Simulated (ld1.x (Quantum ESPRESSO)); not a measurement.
# Pseudopotential generation for Yb: TM, PBE, part 2 of 2

Do these settings give a usable potential? It is generated, then checked for transferability, scattering, ghosts and hardness.

ld1.x (Quantum ESPRESSO) 7.5; PBE, scalar-relativistic. Step numbers count through all parts.

**3. Configuration tests**

Yb.test.in reads:

```
 &input
   title='Yb', zed=70., rel=1, dft='PBE', iswitch=2,
   config='[Xe] 4f14 5d0 6s2 6p0'
 /
 &test
   file_pseudo='Yb.UPF', nconf=8,
   configts(1)='4f14 5d0 6s2 6p0',
   configts(2)='4f14 5d0 6s1 6p0',
   configts(3)='4f14 5d0 6s0 6p0',
   configts(4)='4f13 5d0 6s0 6p0',
   configts(5)='4f14 5d1 6s0 6p0',
   configts(6)='4f14 5d0 6s0 6p1',
   configts(7)='4f12 5d0 6s0 6p0',
   configts(8)='4f14 5d0 6s0 6p2'
 /
```

On the command line:

```sh
$ ld1.x < Yb.test.in > Yb.test.out
```

Yb.test.out, the pseudopotential blocks, each with the warnings that came before it:

```text
     ---------------------- Testing the pseudopotential ----------------------

     Yb
     scalar relativistic calculation

     atomic number is 70.00   valence charge is 16.00
     dft =PBE   lsd =0 sic =0 latt =0  beta=0.20 tr2=1.0E-14
     mesh =1269 r(mesh) =  99.63413 xmin = -7.00 dx = 0.01250

     n l     nl             e AE (Ry)        e PS (Ry)    De AE-PS (Ry)
     4 3     4F   1(14.00)       -0.22136       -0.22135       -0.00001
     3 2     5D   1( 0.00)       -0.04894       -0.04894        0.00000
     1 0     6S   1( 2.00)       -0.28800       -0.28800       -0.00000
     2 1     6P   1( 0.00)       -0.08127       -0.08127       -0.00000

     eps = 7.6E-15  iter =  9

     Etot =  -28119.618122 Ry,  -14059.809061 Ha, -382586.894904 eV
     Etotps =  -317.709427 Ry,    -158.854714 Ha,   -4322.656969 eV

     Ekin =     521.959883 Ry,     260.979941 Ha,    7101.625987 eV
     Encl =    -515.464040 Ry,    -257.732020 Ha,   -7013.245548 eV
     Ehrt =     240.877551 Ry,     120.438775 Ha,    3277.306033 eV
     Ecxc =    -127.535918 Ry,     -63.767959 Ha,   -1735.214561 eV
     (Ecc =     -76.885600 Ry,     -38.442800 Ha,   -1046.081878 eV)
     Epseu=    -437.546902 Ry,    -218.773451 Ha,   -5953.128879 eV

     ---------------------- End of pseudopotential test ----------------------

     ---------------------- Testing the pseudopotential ----------------------

     Yb
     scalar relativistic calculation

     atomic number is 70.00   valence charge is 16.00
     dft =PBE   lsd =0 sic =0 latt =0  beta=0.20 tr2=1.0E-14
     mesh =1269 r(mesh) =  99.63413 xmin = -7.00 dx = 0.01250

     n l     nl             e AE (Ry)        e PS (Ry)    De AE-PS (Ry)
     4 3     4F   1(14.00)       -0.71593       -0.71842        0.00250
     3 2     5D   1( 0.00)       -0.47471       -0.47714        0.00244
     1 0     6S   1( 1.00)       -0.68165       -0.68314        0.00148
     2 1     6P   1( 0.00)       -0.40642       -0.41435        0.00792  !

     eps = 6.8E-16  iter = 12

     Etot =  -28119.138079 Ry,  -14059.569039 Ha, -382580.363581 eV
     Etotps =  -317.228577 Ry,    -158.614289 Ha,   -4316.114670 eV
     dEtot_ae =       0.480043 Ry
     dEtot_ps =       0.480850 Ry,   Delta E=      -0.000807 Ry

     Ekin =     522.563553 Ry,     261.281776 Ha,    7109.839336 eV
     Encl =    -507.466207 Ry,    -253.733104 Ha,   -6904.429486 eV
     Ehrt =     233.252506 Ry,     116.626253 Ha,    3173.562019 eV
     Ecxc =    -127.250256 Ry,     -63.625128 Ha,   -1731.327927 eV
     (Ecc =     -76.885600 Ry,     -38.442800 Ha,   -1046.081878 eV)
     Epseu=    -438.328173 Ry,    -219.164087 Ha,   -5963.758612 eV

     ---------------------- End of pseudopotential test ----------------------

     Warning: n=2, l=1 expected 0 nodes, found 1
     ---------------------- Testing the pseudopotential ----------------------

     Yb
     scalar relativistic calculation

     atomic number is 70.00   valence charge is 16.00
     dft =PBE   lsd =0 sic =0 latt =0  beta=0.20 tr2=1.0E-14
     mesh =1269 r(mesh) =  99.63413 xmin = -7.00 dx = 0.01250

     n l     nl             e AE (Ry)        e PS (Ry)    De AE-PS (Ry)
     4 3     4F   1(14.00)       -1.29606       -1.30246        0.00639  !
     3 2     5D   1( 0.00)       -0.98342       -0.99173        0.00831  !
     1 0     6S   1( 0.00)       -1.12126       -1.12708        0.00582  !
     2 1     6P   1( 0.00)       -0.76823       -0.94026        0.17203  !

     eps = 6.9E-15  iter =  8

     Etot =  -28118.238053 Ry,  -14059.119027 Ha, -382568.118113 eV
     Etotps =  -316.325154 Ry,    -158.162577 Ha,   -4303.822972 eV
     dEtot_ae =       1.380069 Ry
     dEtot_ps =       1.384273 Ry,   Delta E=      -0.004205 Ry

     Ekin =     523.297813 Ry,     261.648907 Ha,    7119.829460 eV
     Encl =    -498.030060 Ry,    -249.015030 Ha,   -6776.044159 eV
     Ehrt =     224.810687 Ry,     112.405343 Ha,    3058.705216 eV
     Ecxc =    -126.951780 Ry,     -63.475890 Ha,   -1727.266961 eV
     (Ecc =     -76.885600 Ry,     -38.442800 Ha,   -1046.081878 eV)
     Epseu=    -439.451814 Ry,    -219.725907 Ha,   -5979.046528 eV

     ---------------------- End of pseudopotential test ----------------------

     Warning: n=1, l=0 expected 0 nodes, found 1
     Warning: n=4, l=3 expected 0 nodes, found 1
     ---------------------- Testing the pseudopotential ----------------------

     Yb
     scalar relativistic calculation

     atomic number is 70.00   valence charge is 16.00
     dft =PBE   lsd =0 sic =0 latt =0  beta=0.20 tr2=1.0E-14
     mesh =1269 r(mesh) =  99.63413 xmin = -7.00 dx = 0.01250

     n l     nl             e AE (Ry)        e PS (Ry)    De AE-PS (Ry)
     4 3     4F   1(13.00)       -2.64555       -2.85855        0.21300  !
     3 2     5D   1( 0.00)       -1.84198       -1.90144        0.05946  !
     1 0     6S   1( 0.00)       -1.78208       -1.78208        0.00000
     2 1     6P   1( 0.00)       -1.32428       -1.32428        0.00000

     eps = 4.1E-15  iter =  8

     Etot =  -28116.284060 Ry,  -14058.142030 Ha, -382541.532677 eV
     Etotps =  -314.274796 Ry,    -157.137398 Ha,   -4275.926430 eV
     dEtot_ae =       3.334062 Ry
     dEtot_ps =       3.434631 Ry,   Delta E=      -0.100569 Ry

     Ekin =     510.181660 Ry,     255.090830 Ha,    6941.375096 eV
     Encl =    -472.851388 Ry,    -236.425694 Ha,   -6433.470882 eV
     Ehrt =     203.607393 Ry,     101.803697 Ha,    2770.219708 eV
     Ecxc =    -124.930056 Ry,     -62.465028 Ha,   -1699.759997 eV
     (Ecc =     -76.885600 Ry,     -38.442800 Ha,   -1046.081878 eV)
     Epseu=    -430.282405 Ry,    -215.141202 Ha,   -5854.290356 eV

     ---------------------- End of pseudopotential test ----------------------

     ---------------------- Testing the pseudopotential ----------------------

     Yb
     scalar relativistic calculation

     atomic number is 70.00   valence charge is 16.00
     dft =PBE   lsd =0 sic =0 latt =0  beta=0.20 tr2=1.0E-14
     mesh =1269 r(mesh) =  99.63413 xmin = -7.00 dx = 0.01250

     n l     nl             e AE (Ry)        e PS (Ry)    De AE-PS (Ry)
     4 3     4F   1(14.00)       -0.61339       -0.60177       -0.01162  !
     3 2     5D   1( 1.00)       -0.41262       -0.41212       -0.00050
     1 0     6S   1( 0.00)       -0.63741       -0.63837        0.00096
     2 1     6P   1( 0.00)       -0.37818       -0.38106        0.00288

     eps = 9.2E-15  iter = 12

     Etot =  -28118.921872 Ry,  -14059.460936 Ha, -382577.421942 eV
     Etotps =  -317.011683 Ry,    -158.505842 Ha,   -4313.163677 eV
     dEtot_ae =       0.696250 Ry
     dEtot_ps =       0.697744 Ry,   Delta E=      -0.001494 Ry

     Ekin =     522.579032 Ry,     261.289516 Ha,    7110.049938 eV
     Encl =    -509.608521 Ry,    -254.804260 Ha,   -6933.577147 eV
     Ehrt =     234.940570 Ry,     117.470285 Ha,    3196.529303 eV
     Ecxc =    -127.378688 Ry,     -63.689344 Ha,   -1733.075334 eV
     (Ecc =     -76.885600 Ry,     -38.442800 Ha,   -1046.081878 eV)
     Epseu=    -437.544077 Ry,    -218.772038 Ha,   -5953.090436 eV

     ---------------------- End of pseudopotential test ----------------------

     ---------------------- Testing the pseudopotential ----------------------

     Yb
     scalar relativistic calculation

     atomic number is 70.00   valence charge is 16.00
     dft =PBE   lsd =0 sic =0 latt =0  beta=0.20 tr2=1.0E-14
     mesh =1269 r(mesh) =  99.63413 xmin = -7.00 dx = 0.01250

     n l     nl             e AE (Ry)        e PS (Ry)    De AE-PS (Ry)
     4 3     4F   1(14.00)       -0.82539       -0.74639       -0.07900  !
     3 2     5D   1( 0.00)       -0.55669       -0.51466       -0.04202  !
     1 0     6S   1( 0.00)       -0.74517       -0.71671       -0.02846  !
     2 1     6P   1( 1.00)       -0.46383       -0.45015       -0.01368  !

     eps = 7.2E-15  iter = 21

     Etot =  -28118.859649 Ry,  -14059.429825 Ha, -382576.575353 eV
     Etotps =  -316.960710 Ry,    -158.480355 Ha,   -4312.470149 eV
     dEtot_ae =       0.758473 Ry
     dEtot_ps =       0.748717 Ry,   Delta E=       0.009756 Ry

     Ekin =     522.084782 Ry,     261.042391 Ha,    7103.325327 eV
     Encl =    -507.133670 Ry,    -253.566835 Ha,   -6899.905081 eV
     Ehrt =     232.827239 Ry,     116.413620 Ha,    3167.775969 eV
     Ecxc =    -127.256966 Ry,     -63.628483 Ha,   -1731.419232 eV
     (Ecc =     -76.885600 Ry,     -38.442800 Ha,   -1046.081878 eV)
     Epseu=    -437.482095 Ry,    -218.741048 Ha,   -5952.247133 eV

     ---------------------- End of pseudopotential test ----------------------

     BEWARE! Errors in PS-KS equations
     ---------------------- Testing the pseudopotential ----------------------

     Yb
     scalar relativistic calculation

     atomic number is 70.00   valence charge is 16.00
     dft =PBE   lsd =0 sic =0 latt =0  beta=0.20 tr2=1.0E-14
     mesh =1269 r(mesh) =  99.63413 xmin = -7.00 dx = 0.01250

     n l     nl             e AE (Ry)        e PS (Ry)    De AE-PS (Ry)
     4 3     4F   1(12.00)       -4.20091       -4.71874        0.51784  !
     3 2     5D   1( 0.00)       -2.82914       -2.96584        0.13670  !
     1 0     6S   1( 0.00)       -2.52617       -2.52617        0.00000
     2 1     6P   1( 0.00)       -1.97182       -1.97182        0.00000

     eps = 4.5E-15  iter =  9

     Etot =  -28112.872967 Ry,  -14056.436484 Ha, -382495.122397 eV
     Etotps =  -310.507368 Ry,    -155.253684 Ha,   -4224.667960 eV
     dEtot_ae =       6.745155 Ry
     dEtot_ps =       7.202059 Ry,   Delta E=      -0.456904 Ry

     Ekin =     490.650756 Ry,     245.325378 Ha,    6675.643617 eV
     Encl =    -443.519383 Ry,    -221.759692 Ha,   -6034.388620 eV
     Ehrt =     180.087375 Ry,      90.043688 Ha,    2450.213563 eV
     Ecxc =    -122.330120 Ry,     -61.165060 Ha,   -1664.386072 eV
     (Ecc =     -76.885600 Ry,     -38.442800 Ha,   -1046.081878 eV)
     Epseu=    -415.395996 Ry,    -207.697998 Ha,   -5651.750447 eV

     ---------------------- End of pseudopotential test ----------------------

     ---------------------- Testing the pseudopotential ----------------------

     Yb
     scalar relativistic calculation

     atomic number is 70.00   valence charge is 16.00
     dft =PBE   lsd =0 sic =0 latt =0  beta=0.20 tr2=1.0E-14
     mesh =1269 r(mesh) =  99.63413 xmin = -7.00 dx = 0.01250

     n l     nl             e AE (Ry)        e PS (Ry)    De AE-PS (Ry)
     4 3     4F   1(14.00)       -0.44305       -0.42057       -0.02248  !
     3 2     5D   1( 0.00)       -0.19968       -0.18770       -0.01199  !
     1 0     6S   1( 0.00)       -0.40886       -0.39983       -0.00903  !
     2 1     6P   1( 2.00)       -0.17232       -0.16780       -0.00452

     eps = 5.7E-15  iter = 20

     Etot =  -28119.174089 Ry,  -14059.587045 Ha, -382580.853531 eV
     Etotps =  -317.266690 Ry,    -158.633345 Ha,   -4316.633227 eV
     dEtot_ae =       0.444033 Ry
     dEtot_ps =       0.442737 Ry,   Delta E=       0.001296 Ry

     Ekin =     522.750834 Ry,     261.375417 Ha,    7112.387422 eV
     Encl =    -512.250719 Ry,    -256.125359 Ha,   -6969.526080 eV
     Ehrt =     237.868741 Ry,     118.934371 Ha,    3236.369095 eV
     Ecxc =    -127.416658 Ry,     -63.708329 Ha,   -1733.591950 eV
     (Ecc =     -76.885600 Ry,     -38.442800 Ha,   -1046.081878 eV)
     Epseu=    -438.218888 Ry,    -219.109444 Ha,   -5962.271714 eV

     ---------------------- End of pseudopotential test ----------------------
```

1 test gave no usable energy difference (4f12 5d0 6s0 6p0).

The tests as a table, with energies relative to 4f14 5d0 6s2 6p0. A star marks tests that logged a warning.

```csv
valence configuration,charge,ΔE all-electron (eV),error AE − PS (meV)
4f14 5d0 6s1 6p0,+1,6.531,-11
4f14 5d0 6s0 6p0 *,+2,18.777,-57
4f13 5d0 6s0 6p0 *,+3,45.362,-1368
4f14 5d1 6s0 6p0,+1,9.473,-20
4f14 5d0 6s0 6p1,+1,10.320,+133
4f14 5d0 6s0 6p2,0,6.041,+18
```

**4. Scattering by logarithmic derivatives**

Taken from the files of the generation run. The phase is arctan(r·u′/u) with u = r·R, unwrapped, with energies in Ry. A pole is an energy at which the radial function vanishes at the test radius. The pseudo phase is shifted by a multiple of π to meet the all-electron one at the reference energy. Levels narrower than the energy grid can be missing from the poles. The last column is the largest difference on the grid between −1 and +1 Ry.

| channel | radius (bohr) | reference (Ry) | poles AE | poles PS | window around the reference with phases within 0.05 rad (Ry) | largest difference near zero (rad) |
| --- | --- | --- | --- | --- | --- | --- |
| s | 4.57 | -0.29 | 0.07, 2.60 | -1.15, 0.07, 2.57 | -1.1 to 1.0 | 0.023 |
| p | 4.57 | -0.08 | 0.65, 3.42 | 0.17, 0.74, 3.43 | below 0.1 | 3.113 |
| d | 4.57 | -0.05 | 0.12, 1.84, 4.89 | 0.12, 1.89 | below 0.7 | 0.094 |
| f | 4.57 | -0.22 | -0.22, 1.51, 3.79 | -0.22, 1.52, 3.88 | below 2.3 | 0.028 |

Phases (rad) along the scan:

| E (Ry) | p AE | p PS | s AE | s PS |
| --- | --- | --- | --- | --- |
| -2.00 | 1.434 | 1.405 | 1.398 | 4.540 |
| -1.52 | 1.378 | 1.376 | 1.363 | 4.504 |
| -1.04 | 1.325 | 1.323 | 1.290 | 1.294 |
| -0.56 | 1.192 | 1.188 | 0.938 | 0.941 |
| -0.08 | 0.077 | 0.077 | -1.449 | -1.448 |
| 0.40 | -1.450 | -4.550 | -1.717 | -1.713 |
| 0.88 | -1.642 | -4.754 | -2.046 | -2.022 |
| 1.36 | -1.816 | -4.896 | -4.115 | -4.069 |
| 1.84 | -2.950 | -5.426 | -4.568 | -4.564 |
| 2.32 | -4.467 | -7.524 | -4.675 | -4.676 |
| 2.80 | -4.630 | -7.757 | -4.736 | -4.743 |
| 3.28 | -4.698 | -7.836 | -4.795 | -4.818 |
| 3.76 | -4.747 | -7.892 | -4.894 | -5.030 |
| 4.24 | -4.802 | -7.961 | -5.354 | -7.401 |
| 4.72 | -4.908 | -8.146 | -7.484 | -7.749 |

**5. Cutoff and ghost test in a Bessel basis**

A separate test, outside the generator: the pseudo-atom's Hamiltonian at the reference potential is diagonalised in spherical Bessel functions j_l(qr) that vanish at 20 bohr, with q² up to the cutoff.

All-electron valence levels (Ry): 6s -0.2880, 6p -0.0813, 4f -0.2214, 5d -0.0489. The lowest levels of each channel (Ry) by cutoff; the last column sums, over occupied levels, occupation times the distance from the level at 400 Ry. A positive value at high cutoff is not a bound level.

| cutoff (Ry) | s #1 | s #2 | p #1 | f #1 | d #1 | Σ f·Δε (mRy) |
| --- | --- | --- | --- | --- | --- | --- |
| 8 | -0.7707 | -0.2796 | -0.0812 | 0.0978 | -0.0188 | 4480.0 |
| 25 | -1.1540 | -0.2878 | -0.0812 | 0.0978 | -0.0489 | 4463.5 |
| 50 | -1.1556 | -0.2880 | -0.0812 | 0.0978 | -0.0489 | 4463.1 |
| 100 | -1.1558 | -0.2880 | -0.0812 | 0.0978 | -0.0489 | 4463.1 |
| 180 | -1.1558 | -0.2880 | -0.0812 | 0.0869 | -0.0489 | 4310.5 |
| 300 | -1.1558 | -0.2880 | -0.0812 | -0.2205 | -0.0489 | 6.3 |
| 400 | -1.1558 | -0.2880 | -0.0812 | -0.2210 | -0.0489 | 0.0 |

The sum stays within 10 mRy from 300 Ry and within 1 mRy only somewhere over 300 Ry. The sum leaves out empty levels, which can need more. Ghost test: ghost state, bound below the all-electron valence or empty levels of the same l: s at -15.7 eV.

**6. Outcome**

The summary covers parts 1 to 2.

| quantity | value |
| --- | --- |
| cutoffs for 10 and 1 mRy, occupied levels | 300 Ry and over 300 Ry |
| bound ghosts | s at -15.73 eV |
| largest test error (AE − PS) | -1368 meV, for 4f13 5d0 6s0 6p0 (one of 3 tests with a warning) (1 test unsolved) |
| largest phase difference near zero energy, channels read | 3.113 rad |

**Reading.** It has a bound ghost (s), a state that the atom doesn't have, and that rules the file out. By total energies transferability is poor: the largest error is 1368 meV on 45.4 eV, for 4f13 5d0 6s0 6p0. That test lies far up in energy; among those under 40 eV, nearer to bonding, the largest error is 133 meV. Of the tests 1 gave no usable energy difference, which is a warning in itself. By its cutoff, 300 Ry for the looser tolerance, it is very hard. The tighter tolerance needs over 300 Ry, and converged work needs a cutoff nearer that. The slowest occupied level is 4f: taken alone it needs 300 Ry to come within 1 mRy, against 15 Ry for 6s. Of the channels read, p scatters worst near zero energy, by up to 3.11 rad. A step near π is an extra or missing state, not a misfit of shape. The pseudo curves have poles with no partner nearby in the atom's: s at -1.15 Ry, p at 0.17 Ry. At positive energy that is a spurious or a displaced resonance.

Time and hardware: the calculation behind this took 2.1 s of wall time on one thread of Arm Neoverse V2. The machine was shared with other jobs.
